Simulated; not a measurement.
**Ba3Zn2H3: from a guess to a relaxed structure**

Where does this trial cell of Ba3Zn2H3 go when cell and atoms are let free?

Program: an electronic-structure code. Level of theory: DFT PBE, scalar-relativistic, plane waves, PAW. These are calculated values, not measurements.

## 1. The structure to begin with

Symmetry: Pm-3m, No. 221, cubic system. The conventional cell has a = 5.683 Å, b = 5.683 Å, c = 5.683 Å, α = 90.00°, β = 90.00°, γ = 90.00°. Ba (site symmetry 4/mmm) has 2 Zn at 2.84 Å and 4 H at 2.84 Å in its first shell of neighbours. Around Zn (site symmetry m-3m) lie 6 Ba at 2.84 Å. Around Zn (site symmetry m-3m) lie 6 H at 2.84 Å. H (site symmetry 4/mmm) has 4 Ba at 2.84 Å and 2 Zn at 2.84 Å in its first shell of neighbours.

Structure file:

```
Ba Zn H
1.0
     5.68333    0.00000    0.00000
     0.00000    5.68333    0.00000
     0.00000    0.00000    5.68333
Ba Zn H
3 2 3
Direct
  0.00000 0.50000 0.50000
  0.50000 0.00000 0.50000
  0.50000 0.50000 0.00000
  0.50000 0.50000 0.50000
  0.00000 0.00000 0.00000
  0.50000 0.00000 0.00000
  0.00000 0.50000 0.00000
  0.00000 0.00000 0.50000
```

Recipe of the guess: random cell by space group and Wyckoff sites (Pm-3m, No. 221). The dimensions are guesses.

## 2. Probe: one point on a coarse mesh

Contents of input.yaml:

```yaml
crystal:
  lattice:
    - [5.68332933, 0.0, 0.0]
    - [0.0, 5.68332933, 0.0]
    - [0.0, 0.0, 5.68332933]
  atoms:
    - { symbol: Ba, position: [0.0, 0.5, 0.5] }
    - { symbol: Ba, position: [0.5, 0.0, 0.5] }
    - { symbol: Ba, position: [0.5, 0.5, 0.0] }
    - { symbol: Zn, position: [0.5, 0.5, 0.5] }
    - { symbol: Zn, position: [0.0, 0.0, 0.0] }
    - { symbol: H, position: [0.5, 0.0, 0.0] }
    - { symbol: H, position: [0.0, 0.5, 0.0] }
    - { symbol: H, position: [0.0, 0.0, 0.5] }
basis:
  ecutwfc: 420
kpoints:
  mp_grid: { grid: [4, 4, 4] }
hamiltonian:
  xc: pbe
scf:
  occupations: { method: gaussian, width: 0.1 }
  lower_state_search: "off"
output:
  forces: true
  stress: true
  eigenvalues: true
```

Launch:

```console
$ dft run input.yaml --threads 1 --pin off --max-ram 2560MiB --backend cpu --events-out ev --progress --plain --runs-dir out
```

What it wrote (excerpt; [...] marks lines left out):

```text
[...]
SCF converged after 8 iterations
Free energy (F): -24532.897069 eV
[...]
E sigma→0 (E₀):  -24532.881307 eV
Entropy (-TS):   -0.031524 eV (-3.941 meV/atom)
Fermi energy:    8.108684 eV
[...]
--- Forces (eV/Å), atoms counted from 1 ---
  atom   1  Ba     0.00000000     0.00000000    -0.00000000
  atom   2  Ba     0.00000000    -0.00000000    -0.00000000
  atom   3  Ba     0.00000000    -0.00000000    -0.00000000
  atom   4  Zn     0.00000000     0.00000000     0.00000000
  atom   5  Zn    -0.00000000     0.00000000    -0.00000000
  atom   6  H      0.00000000    -0.00000000    -0.00000000
  atom   7  H      0.00000000     0.00000000     0.00000000
  atom   8  H      0.00000000    -0.00000000    -0.00000000
[...]
--- Stress (GPa, compression-positive) ---
        6.565093      -0.000000       0.000000
       -0.000000       6.565093       0.000000
        0.000000       0.000000       6.565093
  P = ⅓ Tr σ = 6.5651 GPa (65.651 kbar)
--- Band table (eV; the first three rows and the last of 10) ---
[...]
```

Run time: 2.7 s. Hardware: 1 thread of Intel Xeon Platinum 8488C (Sapphire Rapids), shared host; peak memory 0.48 GiB.

From the probe: pressure 6.6 GPa, largest force 0.00 eV/Å, gap on this mesh none (metal). A cheap, loose relaxation comes first.

(Part 1 of 3 ends here.)
